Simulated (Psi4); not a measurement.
# InF (SMILES [F][In]) at B2PLYP/def2-SVP (density fitting, core potential, density fitting for correlation, sweep point 1)

What is the energy change on altering one bond length of InF at B2PLYP/def2-SVP (density fitting, core potential, density fitting for correlation, sweep point 1)? 

Program for the calculation: Psi4 1.11.

## 1. Starting point

The species is InF (2 atoms), meant as a singlet with charge 0. SMILES: `[F][In]`. Geometry: a GFN2-xTB relaxation, a rough one for these elements and not checked as a minimum.

Bond lengths: F1–In2 2.025 Å.

## 2. The energy at B2PLYP/def2-SVP (density fitting, core potential, density fitting for correlation, sweep point 1)

The input, job.in:

```
memory 1600 mb

molecule mol {
  0 1
  F      0.000000     0.000000     0.000000
  In     0.000000     0.000000     2.025490
  symmetry c1
}

set globals {
  basis def2-SVP
  reference rks
  puream true
  scf_type df
  dft_radial_points 99
  dft_spherical_points 590
  num_frozen_docc 5
}

energy('b2plyp')
```

On the command line:

```
$ psi4 -i job.in -o job.out -n 1
```

job.out:

```text
[...]
    !!!  WARNING: ECP capability is in beta. Please check occupations closely.  !!!
[...]
  Running in c1 symmetry.
[...]
  Nuclear repulsion =   49.377924757283438
[...]
  Multiplicity = 1
[...]
  Nalpha       = 15
  Nbeta        = 15
[...]
    Number of basis functions: 40
[...]
   @DF-RKS iter   1:  -289.40031412407075   -1.31165e+00   1.35554e-02 ADIIS/DIIS
[...]
   @DF-RKS iter   8:  -289.51738921569421   -1.03679e-08   2.23746e-07 DIIS
[...]
    Orbital Energies [Eh]
    ---------------------
    Doubly Occupied:
       1A    -25.234264     2A     -4.964745     3A     -3.307772
       4A     -3.307772     5A     -3.299540     6A     -1.179840
       7A     -0.871368     8A     -0.871368     9A     -0.864227
      10A     -0.864227    11A     -0.859762    12A     -0.451571
      13A     -0.396526    14A     -0.396526    15A     -0.304348
[...]
  @DF-RKS Final Energy:  -289.51738921569421
   => Energetics <=
    Nuclear Repulsion Energy =             49.3779247572834379
    One-Electron Energy =                -574.1467440326503038
    Two-Electron Energy =                 248.3429505985521075
    DFT Exchange-Correlation Energy =     -13.0915205388794167
    Empirical Dispersion Energy =           0.0000000000000000
    VV10 Nonlocal Energy =                  0.0000000000000000
    Total Energy =                       -289.5173892156942657
[...]
 Multipole Moments:
 ------------------------------------------------------------------------------------
     Multipole            Electronic (a.u.)      Nuclear  (a.u.)        Total (a.u.)
 ------------------------------------------------------------------------------------
 L = 1.  Multiply by 2.5417464519 to convert [e a0] to [Debye]
 Dipole X            :         -0.0000000            0.0000000           -0.0000000
 Dipole Y            :         -0.0000000            0.0000000           -0.0000000
 Dipole Z            :         19.4316508          -18.1564068            1.2752440
 Magnitude           :                                                    1.2752440
[...]
```

Wall time 3.6 s (1 thread of AMD EPYC 7B13 (Zen 3), shared host); peak memory 0.32 GiB.

## 3. The distorted shape

The input, fin.inp:

```
memory 1600 MB

molecule {
  0 1
  F      0.000000     0.000000    -1.012710
  In     0.000000     0.000000     2.025490
  symmetry c1
}

set {
  puream               true
  scf_type             df
  dft_radial_points    99
  dft_spherical_points 590
  num_frozen_docc      5
}

energy("b2plyp/def2-SVP")
```

On the command line:

```
$ psi4 -n 1 fin.inp fin.out
```

fin.out:

```text
[...]
    !!!  WARNING: ECP capability is in beta. Please check occupations closely.  !!!
[...]
  Running in c1 symmetry.
[...]
  Nuclear repulsion =   32.918995726624317
[...]
  Multiplicity = 1
[...]
  Nalpha       = 15
  Nbeta        = 15
[...]
    Number of basis functions: 40
[...]
   @DF-RKS iter   1:  -289.26858483652245   -1.30027e+00   1.46440e-02 DIIS/ADIIS
[...]
   @DF-RKS iter  10:  -289.41517784010784   -5.74428e-08   3.51096e-07 DIIS
[...]
    Orbital Energies [Eh]
    ---------------------
    Doubly Occupied:
       1A    -25.108920     2A     -5.028112     3A     -3.369183
       4A     -3.369183     5A     -3.364936     6A     -1.027058
       7A     -0.930815     8A     -0.930815     9A     -0.926440
      10A     -0.926440    11A     -0.924723    12A     -0.411602
      13A     -0.262948    14A     -0.262948    15A     -0.254122
[...]
  @DF-RKS Final Energy:  -289.41517784010784
   => Energetics <=
    Nuclear Repulsion Energy =             32.9189957266243169
    One-Electron Energy =                -541.1900713724789966
    Two-Electron Energy =                 231.9260532481560233
    DFT Exchange-Correlation Energy =     -13.0701554424091917
    Empirical Dispersion Energy =           0.0000000000000000
    VV10 Nonlocal Energy =                  0.0000000000000000
    Total Energy =                       -289.4151778401079014
[...]
 Multipole Moments:
 ------------------------------------------------------------------------------------
     Multipole            Electronic (a.u.)      Nuclear  (a.u.)        Total (a.u.)
 ------------------------------------------------------------------------------------
 L = 1.  Multiply by 2.5417464519 to convert [e a0] to [Debye]
 Dipole X            :          0.0000000            0.0000000            0.0000000
 Dipole Y            :          0.0000000            0.0000000            0.0000000
 Dipole Z            :         30.7802948          -27.2342965            3.5459983
 Magnitude           :                                                    3.5459983
[...]
```

Run time: 3.6 s. Hardware: 1 thread of AMD EPYC 7B13 (Zen 3), shared host; peak memory 0.3 GiB.

## 4. Summary of results

Level: B2PLYP/def2-SVP (density fitting, core potential, density fitting for correlation, sweep point 1), 5 core orbitals frozen.

| quantity | value |
| --- | --- |
| first shape: total energy | -289.60303 Eh |
| first shape: HOMO energy (SCF part's orbitals) | -8.28 eV |
| first shape: LUMO energy (SCF part's orbitals) | -0.67 eV |
| first shape: HOMO–LUMO gap (SCF part's orbitals) | 7.62 eV |
| distorted shape: total energy | -289.50377 Eh |
| distorted shape: HOMO energy (SCF part's orbitals) | -6.92 eV |
| distorted shape: LUMO energy (SCF part's orbitals) | -1.86 eV |
| distorted shape: HOMO–LUMO gap (SCF part's orbitals) | 5.06 eV |
| energy change with the F1–In2 bond stretched from 2.025 to 3.038 Å | 2.701 eV |

With the F1–In2 bond stretched from 2.025 to 3.038 Å the energy rises by 2.70 eV (62 kcal/mol). The first shape isn't relaxed at this level, so the change isn't measured from a minimum.
